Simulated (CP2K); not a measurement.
**C2H7BO (SMILES BCOC): MNDO**

What is the energy difference between two shapes of C2H7BO at MNDO? 

The calculation is run with CP2K 2026.2.

4 further runs of the same task are left out: 2 that didn't finish, 2 set aside as unsound or not needed.

## Step 1: The molecule

C2H7BO: 11 atoms, total charge 0, spin state singlet. As SMILES, `BCOC`. The coordinates come from a GFN2-xTB relaxation. This is one conformer, not always the lowest.

Bond lengths: B1–C2 1.569 Å, C2–O3 1.417 Å, O3–C4 1.401 Å, B1–H5 1.164 Å, B1–H6 1.167 Å, C2–H7 1.106 Å, C2–H8 1.106 Å, C4–H9 1.099 Å, C4–H10 1.088 Å, C4–H11 1.099 Å. Some angles: B1–C2–O3 114.5°, C2–O3–C4 113.2°, B1–C2–H7 109.4°, B1–C2–H8 109.5°, O3–C2–H7 109.3°, O3–C2–H8 109.3°, C2–B1–H5 120.8°, C2–B1–H6 117.6°, O3–C4–H9 111.5°, O3–C4–H10 106.9°.

## Step 2: A single-point energy at MNDO

File gas.inp:

```
&GLOBAL
  PROJECT gas
  RUN_TYPE ENERGY
  PRINT_LEVEL MEDIUM
&END GLOBAL
&FORCE_EVAL
  METHOD QUICKSTEP
  &DFT
    CHARGE 0
    MULTIPLICITY 1
    &QS
      METHOD MNDO
      EPS_DEFAULT 1.0E-10
      &SE
        &COULOMB
          CUTOFF [angstrom] 50
          RC_RANGE [angstrom] 0
        &END COULOMB
        &EXCHANGE
          CUTOFF [angstrom] 50
          RC_RANGE [angstrom] 0
        &END EXCHANGE
      &END SE
    &END QS
    &POISSON
      PERIODIC NONE
      POISSON_SOLVER ANALYTIC
    &END POISSON
    &SCF
      SCF_GUESS ATOMIC
      EPS_SCF 1.0E-07
      MAX_SCF 100
      ADDED_MOS 4
      &DIAGONALIZATION
        ALGORITHM STANDARD
      &END DIAGONALIZATION
      &MIXING
        METHOD DIRECT_P_MIXING
        ALPHA 0.4
      &END MIXING
    &END SCF
    ! extra output
    &PRINT
      &MOMENTS
        PERIODIC F
        REFERENCE COM
        MAX_MOMENT 1
      &END MOMENTS
      &MO ON
        ENERGIES T
        OCCUPATION_NUMBERS T
        NDIGITS 6
        &EACH
          QS_SCF 0
        &END EACH
        ADD_LAST NUMERIC
      &END MO
      &HIRSHFELD OFF
      &END HIRSHFELD
    &END PRINT
  &END DFT
  &SUBSYS
    ! vacuum box
    &CELL
      ABC [angstrom] 16.7 15.9 14.7
      PERIODIC NONE
    &END CELL
    &COORD
      B      6.976810     9.368805     7.008360
      C      7.877070     8.261995     7.661660
      O      9.055760     7.959625     6.936380
      C      9.837410     6.966885     7.542290
      H      7.290690     9.880285     6.010710
      H      5.991500     9.660015     7.562250
      H      8.149110     8.568035     8.689290
      H      7.284960     7.337685     7.797430
      H     10.167730     7.270945     8.545090
      H     10.708500     6.818935     6.906710
      H      9.287510     6.019715     7.631130
    &END COORD
  &END SUBSYS
&END FORCE_EVAL
```

The run is started by

```sh
$ OMP_NUM_THREADS=1 cp2k.psmp -i gas.inp > gas.out 2>&1
```

Log:

```text
CP2K| version string:                                       CP2K version 2026.2
[...]
 GLOBAL| Method name                                                        CP2K
[...]
 GLOBAL| Run type                                                         ENERGY
[...]
                             - Atoms:                                         11
[...]
                             - Spherical basis functions:                     23
[...]
 Number of electrons:                                                         24
[...]
     1 P_Mix/Diag. 0.40E+00    0.0     0.73612005       -20.1939762571 -2.02E+01
[...]
    16 DIIS/Diag.  0.63E-07    0.0     0.00000009       -27.4628541782 -1.35E-13
  *** SCF run converged in    16 steps ***
  Core-core repulsion energy [eV]:                           1555.35677336662798
  Core Hamiltonian energy [eV]:                             -1153.67480580626307
  Two-electron integral energy [eV]:                        -2297.96846880053226
  Electronic energy [eV]:                                   -2302.65904020652897
  Total energy [eV]:                                         -747.30226683990111
  Atomic reference energy [eV]:                               745.63330799200662
  Heat of formation [kcal/mol]:                               -38.48710839066776
[...]
 SE_DIPOLE| Moment [Debye]          0.34739900       0.73650593      -1.34011259
 SE_DIPOLE| Derivative [a.u.]       0.00000000       0.00000000       0.00000000
 ENERGY| Total FORCE_EVAL ( QS ) energy [hartree]            -27.462854178209923
[...]
```

Run time: 0.4 s. Hardware: 1 thread of Arm Neoverse N1, shared host; peak memory 0.14 GiB.

## Step 3: The distorted shape

File qs.inp:

```
&GLOBAL
 PROJECT qs
 RUN_TYPE ENERGY
 PRINT_LEVEL MEDIUM
&END GLOBAL

&FORCE_EVAL
 METHOD QUICKSTEP
 &DFT
  CHARGE 0
  MULTIPLICITY 1
  ! Quickstep
  &QS
   METHOD MNDO
   EPS_DEFAULT 1.0E-10
   &SE
    &COULOMB
     CUTOFF [angstrom] 50
     RC_RANGE [angstrom] 0
    &END COULOMB
    &EXCHANGE
     CUTOFF [angstrom] 50
     RC_RANGE [angstrom] 0
    &END EXCHANGE
   &END SE
  &END QS
  ! isolated system
  &POISSON
   PERIODIC NONE
   POISSON_SOLVER ANALYTIC
  &END POISSON
  ! SCF settings
  &SCF
   SCF_GUESS ATOMIC
   EPS_SCF 1.0E-07
   MAX_SCF 100
   ADDED_MOS 4
   &DIAGONALIZATION
    ALGORITHM STANDARD
   &END DIAGONALIZATION
   &MIXING
    METHOD DIRECT_P_MIXING
    ALPHA 0.4
   &END MIXING
  &END SCF
  ! extra output
  &PRINT
   &MOMENTS
    PERIODIC F
    REFERENCE COM
    MAX_MOMENT 1
   &END MOMENTS
   &MO ON
    ENERGIES T
    OCCUPATION_NUMBERS T
    NDIGITS 6
    &EACH
     QS_SCF 0
    &END EACH
    ADD_LAST NUMERIC
   &END MO
   &HIRSHFELD OFF
   &END HIRSHFELD
  &END PRINT
 &END DFT
 &SUBSYS
  &CELL
   ABC [angstrom] 16.7 15.8 14.6
   PERIODIC NONE
  &END CELL
  &COORD
   B      6.948783     9.352684     6.903578
   C      7.877302     8.195576     7.569448
   O      9.061629     7.934802     6.841557
   C      9.835780     6.959137     7.496394
   H      7.273370     9.821642     5.981436
   H      6.001980     9.629858     7.434048
   H      8.137282     8.517242     8.618564
   H      7.253367     7.323986     7.710020
   H     10.150168     7.236722     8.479132
   H     10.698020     6.804282     6.832318
   H      9.274286     5.978359     7.574362
  &END COORD
 &END SUBSYS
&END FORCE_EVAL
```

The run is started by

```sh
$ OMP_NUM_THREADS=1 cp2k.psmp -i qs.inp -o qs.out
```

Log:

```text
CP2K| version string:                                       CP2K version 2026.2
[...]
 GLOBAL| Method name                                                        CP2K
[...]
 GLOBAL| Run type                                                         ENERGY
[...]
                             - Atoms:                                         11
[...]
                             - Spherical basis functions:                     23
[...]
 Number of electrons:                                                         24
[...]
     1 P_Mix/Diag. 0.40E+00    0.0     0.73937384       -20.1770419690 -2.02E+01
[...]
    16 DIIS/Diag.  0.42E-07    0.0     0.00000008       -27.4532461632 -1.49E-13
  *** SCF run converged in    16 steps ***
  Core-core repulsion energy [eV]:                           1554.57361189994322
  Core Hamiltonian energy [eV]:                             -1153.21229939324712
  Two-electron integral energy [eV]:                        -2296.80426392459594
  Electronic energy [eV]:                                   -2301.61443135554509
  Total energy [eV]:                                         -747.04081945560188
  Atomic reference energy [eV]:                               745.63330799200662
  Heat of formation [kcal/mol]:                               -32.45798800182298
[...]
 SE_DIPOLE| Moment [Debye]          0.40945456       0.62170305      -1.30124638
 SE_DIPOLE| Derivative [a.u.]       0.00000000       0.00000000       0.00000000
 ENERGY| Total FORCE_EVAL ( QS ) energy [hartree]            -27.453246163208647
[...]
```

Wall time 0.4 s (1 thread of Arm Neoverse N1, shared host); peak memory 0.14 GiB.

## Step 4: Outcome

Level: MNDO.

| quantity | value |
| --- | --- |
| first shape: total energy | -27.46285 Eh |
| first shape: dipole moment | 1.57 D |
| first shape: HOMO energy | -11.06 eV |
| first shape: LUMO energy | 0.82 eV |
| first shape: HOMO–LUMO gap | 11.88 eV |
| first shape: heat of formation | -38.5 kcal/mol |
| distorted shape: total energy | -27.45325 Eh |
| distorted shape: dipole moment | 1.50 D |
| distorted shape: HOMO energy | -11.07 eV |
| distorted shape: LUMO energy | 0.86 eV |
| distorted shape: HOMO–LUMO gap | 11.94 eV |
| distorted shape: heat of formation | -32.5 kcal/mol |
| energy change with the atoms displaced | 0.261 eV |

In words: With the atoms displaced the energy rises by 0.26 eV (25.2 kJ/mol). The first shape isn't relaxed at this level, so the change isn't measured from a minimum.
